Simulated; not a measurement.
# NaEuC4: from a guess to a relaxed structure, part 3 of 3

The task: take a trial cell of NaEuC4 to zero force and stress.

DFT PBE, scalar-relativistic, plane waves, PAW. The steps go on from the part before.

## 5. Changing settings: occupations.method tetrahedron, width left out

Contents of input.yaml:

```yaml
crystal:
  lattice:
    - [0.0, 3.6375802401, 3.6375802401]
    - [3.6375802401, 0.0, 3.6375802401]
    - [3.6375802401, 3.6375802401, 0.0]
  atoms:
    - { symbol: Na, position: [0.5, 0.5, 0.5] }
    - { symbol: Eu, position: [0.0, 0.0, 0.0], spin: 7.22 }
    - { symbol: C, position: [0.6750318533, 0.97490444, 0.6750318533] }
    - { symbol: C, position: [0.6750318533, 0.6750318533, 0.6750318533] }
    - { symbol: C, position: [0.97490444, 0.6750318533, 0.6750318533] }
    - { symbol: C, position: [0.6750318533, 0.6750318533, 0.97490444] }
basis:
  ecutwfc: 420
kpoints:
  mp_grid: { grid: [10, 10, 10] }
hamiltonian:
  xc: pbe
scf:
  occupations: { method: tetrahedron }
output:
  forces: true
  eigenvalues: true
  stress: true
magnetization:
  spin_polarized: true
```

Command:

```
$ dft run input.yaml --threads 1 --pin off --max-ram 2560MiB --backend cpu --events-out ev --progress --plain --runs-dir out
```

The log of the run:

```text
Warning: output.forces, output.stress, relax.cell or npt_langevin: where a Kohn–Sham band that disperses or a degenerate level is filled in part under the method tetrahedron, the forces or the stress that this run publishes need not agree with its energy (scf.occupations.method in the input reference, under Limitations); prefer a smearing scheme for the forces or the stress
Warning: RAYON_NUM_THREADS=1 ignored (pool sized by the plan → 1); use --threads N
Engine: dft, aarch64-unknown-linux-gnu
Pseudopotentials: kind: paw
Pseudopotential: Na, paw, valence charge 9, recommended cutoff 420 eV (normal), Na.paw
Pseudopotential: Eu, paw, valence charge 17, recommended cutoff 420 eV (normal), Eu.paw
Pseudopotential: C, paw, valence charge 4, recommended cutoff 420 eV (normal), C.paw
Functional definition: PBE
  parameter kappa = 0.804
  parameter beta = 0.06672455060314922
  exchange = pbe_x(kappa = kappa, mu = beta*pi^2/3)
  correlation = pbe_c(beta = beta)
Crystal: 6 atoms, lattice volume = 96.265 Å³
Basis set: ecut = 420 eV, 1893 PW (Γ), exchange–correlation on 72×72×72 points (8 copies of the dense FFT grid, shifted against one another)
Bands: 31, of which v1, the nominal top of the filled ones, is band 21 counted from 1 (20 counted from 0)
Symmetry: 24 space group operations
Space group: F-43m (ITA 216), of the structure as read, at distance tolerance 4.6e-5 Å
Magnetic group: BNS 216.74 (UNI 1576), of the structure as read, at distance tolerance 4.6e-5 Å
k-points: 47 of 1000 (time reversal used)
Non-local potential: Na, projectors of the file, l = 0: 3, l = 1: 2, l = 2: 1
Non-local potential: Eu, projectors of the file, l = 0: 3, l = 1: 2, l = 2: 2, l = 3: 3
Non-local potential: C, projectors of the file, l = 0: 2, l = 1: 2, l = 2: 1
PAW form: soft (Blöchl's): semilocal exchange-correlation on the pseudo side does not see the compensation charge
PAW one-centre angular grid: Na, 110 points (default); XC on 64 Gauss nodes
PAW one-centre angular grid: Eu, 590 points (default); XC on 64 Gauss nodes
PAW one-centre angular grid: C, 110 points (default); XC on 64 Gauss nodes
Initial density: superposition of atomic densities (chi_scale 0.1, normalization cell, long waves kept (reshape's long-wave potential 0.01 eV rms))
Starting moments: Σ|m| = 7.22 μB on 1 of 6 sites
Initial wavefunctions: pseudopotential atomic-orbital guess
Functional: x = pbe(κ = 0.804, μ = 0.2195149727645171), c = pbe(β = 0.06672455060314922)
SCF iter   1: F=—  HF=-11254.739362 eV  |F-HF|=—  |Δ(HF+E_count)|=         —  Δρ=1.65e-1 (↑1.18e-1 ↓1.65e-1)  dr2=2.52e1  dr2_m=1.53e1  M=6.000 μB ∫|m|=6.146 μB  β_m=0.30  ethr=3.10e-3  ⟨swp⟩=6.5  Hψ=12131  notcnv=0
preconditioner: auto → Kerker (q_TF=auto, 2.376 Å⁻¹)  [metal: no gap  n_scr=14 (ndim 8)  ℏωp=20.7 eV  f_vac=0.004]
spin=Collinear: Kerker preconditioning applied to the charge; magnetization (m = ρ↑ − ρ↓) channel mixes plain (no charge-response kernel on spin).
SCF iter   2: F=—  HF=-11252.109137 eV  |F-HF|=—  |Δ(HF+E_count)|=    2.63e0  Δρ=1.16e-1 (↑1.03e-1 ↓1.16e-1)  dr2=1.20e1  dr2_m=9.60e0  M=6.000 μB ∫|m|=6.296 μB  β_m=1.00  ethr=3.10e-3  ⟨swp⟩=3.0  Hψ=6483  notcnv=0  defer=329
SCF iter   3: F=—  HF=-11248.834190 eV  |F-HF|=—  |Δ(HF+E_count)|=    3.27e0  Δρ=9.66e-2 (↑9.66e-2 ↓1.19e-2)  dr2=7.70e0  dr2_m=2.11e0  M=6.005 μB ∫|m|=7.773 μB  β_m=1.00  ethr=3.10e-3  ⟨swp⟩=3.6  Hψ=6541  notcnv=0  defer=361
SCF iter   4: F=—  HF=-11258.197792 eV  |F-HF|=—  |Δ(HF+E_count)|=    9.36e0  Δρ=4.50e-1 (↑4.50e-1 ↓3.96e-2)  dr2=2.34e2  dr2_m=4.15e1  M=2.334 μB ∫|m|=2.460 μB  β_m=0.30  ethr=3.10e-3  ⟨swp⟩=4.4  Hψ=8420  notcnv=0  defer=316
SCF iter   5: F=—  HF=-11248.956463 eV  |F-HF|=—  |Δ(HF+E_count)|=    9.24e0  Δρ=5.51e-2 (↑5.12e-2 ↓5.51e-2)  dr2=1.27e0  dr2_m=2.41e0  M=6.000 μB ∫|m|=6.822 μB  β_m=1.00  ethr=3.10e-3  ⟨swp⟩=4.4  Hψ=8802  notcnv=0  defer=386
SCF iter   6: F=—  HF=-11247.830503 eV  |F-HF|=—  |Δ(HF+E_count)|=    1.13e0  Δρ=1.39e-2 (↑1.15e-2 ↓1.39e-2)  dr2=4.44e-1  dr2_m=2.67e-2  M=6.000 μB ∫|m|=7.177 μB  β_m=1.00  ethr=3.02e-3  ⟨swp⟩=3.9  Hψ=6601  notcnv=0  defer=281
SCF iter   7: F=—  HF=-11249.301746 eV  |F-HF|=—  |Δ(HF+E_count)|=    1.47e0  Δρ=3.41e-2 (↑3.41e-2 ↓5.22e-3)  dr2=9.48e-1  dr2_m=3.00e-1  M=6.000 μB ∫|m|=7.716 μB  β_m=1.00  ethr=1.06e-3  ⟨swp⟩=4.0  Hψ=6963  notcnv=0  defer=281
SCF iter   8: F=—  HF=-11249.832673 eV  |F-HF|=—  |Δ(HF+E_count)|=   5.31e-1  Δρ=2.04e-2 (↑2.04e-2 ↓3.67e-3)  dr2=6.05e-1  dr2_m=7.72e-2  M=6.000 μB ∫|m|=7.740 μB  β_m=1.00  ethr=1.06e-3  ⟨swp⟩=2.6  Hψ=4602  notcnv=0  defer=287
SCF iter   9: F=—  HF=-11250.370162 eV  |F-HF|=—  |Δ(HF+E_count)|=   5.37e-1  Δρ=5.06e-3 (↑5.06e-3 ↓2.98e-3)  dr2=4.87e-2  dr2_m=9.97e-3  M=6.000 μB ∫|m|=7.358 μB  β_m=0.30  ethr=1.06e-3  ⟨swp⟩=2.9  Hψ=4816  notcnv=0  defer=295
Mixer restart at iter 9: flushing history
spin-set hold released at iteration 9 (site moments contracting): the magnetisation degrees of freedom join the quasi-Newton model from the next iteration; the mixer history was flushed
SCF iter  10: F=—  HF=-11250.519841 eV  |F-HF|=—  |Δ(HF+E_count)|=   1.50e-1  Δρ=3.84e-3 (↑3.84e-3 ↓2.54e-3)  dr2=2.85e-2  dr2_m=6.65e-3  M=6.000 μB ∫|m|=7.355 μB  β_m=0.61  ethr=1.16e-4  ⟨swp⟩=2.7  Hψ=5939  notcnv=0  defer=272
SCF iter  11: F=—  HF=-11250.676883 eV  |F-HF|=—  |Δ(HF+E_count)|=   1.57e-1  Δρ=7.59e-3 (↑7.59e-3 ↓1.02e-3)  dr2=7.36e-2  dr2_m=1.07e-2  M=6.000 μB ∫|m|=7.494 μB  β_m=0.45  ethr=6.80e-5  ⟨swp⟩=3.3  Hψ=5817  notcnv=0  defer=272
SCF iter  12: F=—  HF=-11250.672584 eV  |F-HF|=—  |Δ(HF+E_count)|=   4.30e-3  Δρ=1.00e-3 (↑8.91e-4 ↓1.00e-3)  dr2=3.93e-3  dr2_m=4.39e-4  M=6.000 μB ∫|m|=7.373 μB  β_m=0.73  ethr=6.80e-5  ⟨swp⟩=2.6  Hψ=3920  notcnv=0  defer=272
SCF iter  13: F=—  HF=-11250.674538 eV  |F-HF|=—  |Δ(HF+E_count)|=   1.95e-3  Δρ=4.73e-4 (↑4.47e-4 ↓4.73e-4)  dr2=2.19e-3  dr2_m=1.18e-5  M=6.000 μB ∫|m|=7.381 μB  β_m=0.86  ethr=9.36e-6  ⟨swp⟩=2.5  Hψ=4055  notcnv=0  defer=269
SCF iter  14: F=—  HF=-11250.676579 eV  |F-HF|=—  |Δ(HF+E_count)|=   2.04e-3  Δρ=1.98e-3 (↑1.98e-3 ↓2.21e-4)  dr2=4.97e-3  dr2_m=7.84e-4  M=6.000 μB ∫|m|=7.345 μB  β_m=0.93  ethr=5.22e-6  ⟨swp⟩=3.3  Hψ=4987  notcnv=0  defer=269  recentre
SCF iter  15: F=—  HF=-11250.676565 eV  |F-HF|=—  |Δ(HF+E_count)|=   1.41e-5  Δρ=6.05e-4 (↑6.05e-4 ↓2.35e-4)  dr2=8.86e-4  dr2_m=4.40e-5  M=6.000 μB ∫|m|=7.384 μB  β_m=0.84  ethr=5.22e-6  ⟨swp⟩=2.6  Hψ=4041  notcnv=0  defer=269
SCF iter  16: F=—  HF=-11250.677140 eV  |F-HF|=—  |Δ(HF+E_count)|=   5.75e-4  Δρ=6.38e-4 (↑6.38e-4 ↓5.50e-5)  dr2=4.98e-4  dr2_m=8.03e-5  M=6.000 μB ∫|m|=7.384 μB  β_m=0.92  ethr=2.11e-6  ⟨swp⟩=3.8  Hψ=4860  notcnv=0  defer=269
SCF iter  17: F=—  HF=-11250.677175 eV  |F-HF|=—  |Δ(HF+E_count)|=   3.43e-5  Δρ=1.42e-4 (↑1.42e-4 ↓1.48e-5)  dr2=2.53e-5  dr2_m=4.09e-6  M=6.000 μB ∫|m|=7.377 μB  β_m=0.79  ethr=1.19e-6  ⟨swp⟩=3.1  Hψ=4266  notcnv=0  defer=265
SCF iter  18: F=—  HF=-11250.677001 eV  |F-HF|=—  |Δ(HF+E_count)|=   1.74e-4  Δρ=5.82e-6 (↑5.82e-6 ↓5.65e-6)  dr2=1.82e-7  dr2_m=1.81e-9  M=6.000 μB ∫|m|=7.374 μB  β_m=0.90  ethr=6.03e-8  ⟨swp⟩=3.1  Hψ=4661  notcnv=0  defer=265
iter 19 met the thresholds in force, and the SCF goes on: an eigenvalue changes by 558.99 meV, over its tolerance of 10.00 meV (output.eigenvalues, Limitations)
SCF iter  19: F=-11250.677002 eV  HF=-11250.677002 eV  |F-HF|=1.98e-8  |Δ(HF+E_count)|=   5.12e-7  Δρ=2.78e-6 (↑2.78e-6 ↓1.82e-6)  dr2=1.74e-8  dr2_m=9.07e-10  M=6.000 μB ∫|m|=7.374 μB  β_m=0.95  ethr=2.38e-10  ⟨swp⟩=10.4  Hψ=13485  notcnv=0
iter 20 met the thresholds in force, and the SCF goes on: an eigenvalue changes by 558.99 meV, over its tolerance of 10.00 meV (output.eigenvalues, Limitations)
SCF iter  20: F=-11250.677002 eV  HF=-11250.677002 eV  |F-HF|=1.72e-9  |Δ(HF+E_count)|=   1.90e-8  Δρ=6.97e-7 (↑6.97e-7 ↓4.97e-7)  dr2=1.15e-9  dr2_m=9.70e-11  M=6.000 μB ∫|m|=7.374 μB  β_m=0.97  ethr=4.13e-11  ⟨swp⟩=1.9  Hψ=9891  notcnv=0
SCF iter  21: F=-11250.677002 eV  HF=-11250.677002 eV  |F-HF|=4.71e-10  |Δ(HF+E_count)|=   2.16e-9  Δρ=6.98e-7 (↑6.98e-7 ↓1.54e-7)  dr2=6.01e-10  dr2_m=1.03e-10  M=6.000 μB ∫|m|=7.374 μB  ethr=2.73e-12  ⟨swp⟩=1.0  Hψ=9224  notcnv=0
SCF 1 converged in 21 iterations: F = -11250.677002 eV  dr2 = 6.01e-10
this state was not tested for a lower state beside it, because cold or Methfessel-Paxton smearing, or corrected tetrahedra, fill the levels in a way that the test cannot read (fill_not_monotonic; see scf.lower_state_search)
SCF converged after 21 iterations
an eigenvalue changed by more than its tolerance at an iteration that met the thresholds in force, so the SCF went on 2 times: the last check found none over its tolerance
Magnetization: 6.0000 μB (24.0000 up, 18.0000 down)
Absolute magnetization: 7.3740 μB (∫|ρ↑−ρ↓|, with the PAW one-centre terms)
Spin contamination: 0.5514 ħ² per cell (⟨S²⟩ above its minimum at these occupations)
Per-site moments (μB) at R_I (Å): [(-0.004665162960605395, 0.9097964738941482), (6.566767505409203, 1.225925973221577), (-0.08638598557475131, 0.636338644730696), (-0.08638598557475145, 0.636338644730696), (-0.0863859855747512, 0.636338644730696), (-0.08638598557475123, 0.636338644730696)]
Free energy (F): -11250.677002 eV
Harris-Foulkes:  -11250.677002 eV  (|F-HF|=4.71e-10)
Internal energy: -11250.676883 eV  (E = F + TS)
E sigma→0 (E₀):  -11250.677002 eV
Entropy (-TS):   -0.000118 eV (-0.020 meV/atom)
Fermi energy:    5.870229 eV
--- Per-component energies (eV) ---
  E_band       = -271.620031
  E_kinetic    = 825.974354
  E_local      = -4093.294920  (includes V_loc(G=0)·N_el)
  E_nonlocal   = 688.521664
  E_hartree    = 1537.751820
  E_xc         = -409.568590
  E_vxc        = -492.258088  (∫ρ·V_xc dr)
  E_paw        = -7039.582629  (= ΣΔE_a)
  E_vpaw       = -276.065527  (= ΣTr[D̂ρ^β])
  E_aug_tail   = -0.000054  (compensation charges beyond the density's cutoff)
  E_ewald      = -2760.478530
  E_smearing   = -0.000118  (= −TS)
  E_closure    = -0.000000  (closes the sum)
  Σ components = -11250.677002   (vs F -11250.677002, Δ=0.00e0)
--- Forces (eV/Å), atoms counted from 1 ---
  atom   1  Na    -0.00000000     0.00000000    -0.00000000
  atom   2  Eu    -0.00000000     0.00000000    -0.00000000
  atom   3  C      0.00951793    -0.00951793     0.00951793
  atom   4  C     -0.00951793    -0.00951793    -0.00951793
  atom   5  C     -0.00951793     0.00951793     0.00951793
  atom   6  C      0.00951793     0.00951793    -0.00951793
  max |Σ_I F_I| component: 6.66e-16 eV/Å
--- Stress (GPa, compression-positive) ---
        0.005213       0.000000       0.000000
       -0.000000       0.005213      -0.000000
        0.000000      -0.000000       0.005213
  P = ⅓ Tr σ = 0.0052 GPa (0.052 kbar)
--- Band table (eV; the first three rows and the last of 94) ---
  k-point 0 ↑: bands = ["-42.8609", "-35.3651", "-14.8405", "-14.8405", "-14.8405", "-13.9648", "-13.9648", "-13.9648", "-13.0827", "-1.8555", "-1.8555", "-1.8555", "1.2312", "4.8259", "4.8259", "5.0574", "5.0574", "5.0574", "5.3358", "5.4576", "5.4576", "5.4576", "5.5674", "5.5674", "5.5674", "10.3425", "10.3425", "10.3425", "10.8695", "11.2846", "11.2846"]
  k-point 1 ↑: bands = ["-42.8609", "-35.3650", "-14.8412", "-14.8404", "-14.8404", "-13.9841", "-13.9657", "-13.9657", "-13.0613", "-1.8897", "-1.8518", "-1.8518", "1.3407", "4.7865", "4.7865", "5.0070", "5.1087", "5.1087", "5.3391", "5.4578", "5.4600", "5.4600", "5.5731", "5.5854", "5.5854", "9.9921", "10.3629", "10.3629", "11.1241", "11.1943", "11.1943"]
  k-point 2 ↑: bands = ["-42.8609", "-35.3649", "-14.8431", "-14.8401", "-14.8401", "-14.0303", "-13.9680", "-13.9680", "-13.0096", "-1.9681", "-1.8426", "-1.8426", "1.6199", "4.7429", "4.7429", "4.8850", "5.1784", "5.1784", "5.3445", "5.4532", "5.4532", "5.4584", "5.5839", "5.6514", "5.6514", "9.5060", "10.3901", "10.3901", "10.9801", "10.9801", "11.3018"]
  k-point 46 ↓: bands = ["-42.8650", "-32.3778", "-14.8618", "-14.8479", "-14.8459", "-13.3522", "-11.7839", "-11.7793", "-11.5686", "-2.2907", "-2.1398", "-1.9851", "2.6993", "3.9102", "4.5549", "5.1684", "5.1931", "5.4815", "9.7815", "9.8968", "9.9965", "10.0035", "10.0133", "10.0841", "10.1147", "10.1237", "10.5878", "10.7031", "10.9075", "11.2241", "11.5765"]
```

It took 55 s on 1 thread of Arm Neoverse V2, shared host; peak memory 0.48 GiB.

```csv
run,ending,energy change,pressure (GPa),gap (eV),abs. moment (μB),force (eV/Å),cycles,time
step 4,converged,0,0.0,0.00,7.37,0.00,-,1.7 min
variant,converged,+0.4 meV/atom (σ→0),0.0,0.00,7.37,0.02,21,55 s
```

Changing the smearing leaves the energy as it was (+0.4 meV/atom).

## 6. What came out

This closing draws on all 3 parts. Changes of volume or cell count from the first structure of part 1.

| quantity | value |
| --- | --- |
| symmetry at the end (tolerance 0.05 Å) | space group F-43m (No. 216) |
| conventional cell | a = 7.275 Å, b = 7.275 Å, c = 7.275 Å, α = 90.00°, β = 90.00°, γ = 90.00° |
| volume | 16.04 Å³/atom |
| energy over the elements | +1.00 eV/atom |
| gap on the mesh | none (metal) |
| total moment | 6.00 μB/cell |

In words: The space group F-43m (No. 216) is kept, and the volume per atom shrinks by 12.2 % from the first guess. With a positive formation energy it can't be a ground state. No finished test with a distortion of lower symmetry is shown, so the end may be a saddle point. Spin-orbit coupling is left out for Eu. The open f shell has no Hubbard U here, which places its levels poorly. Other magnetic orders were not searched.
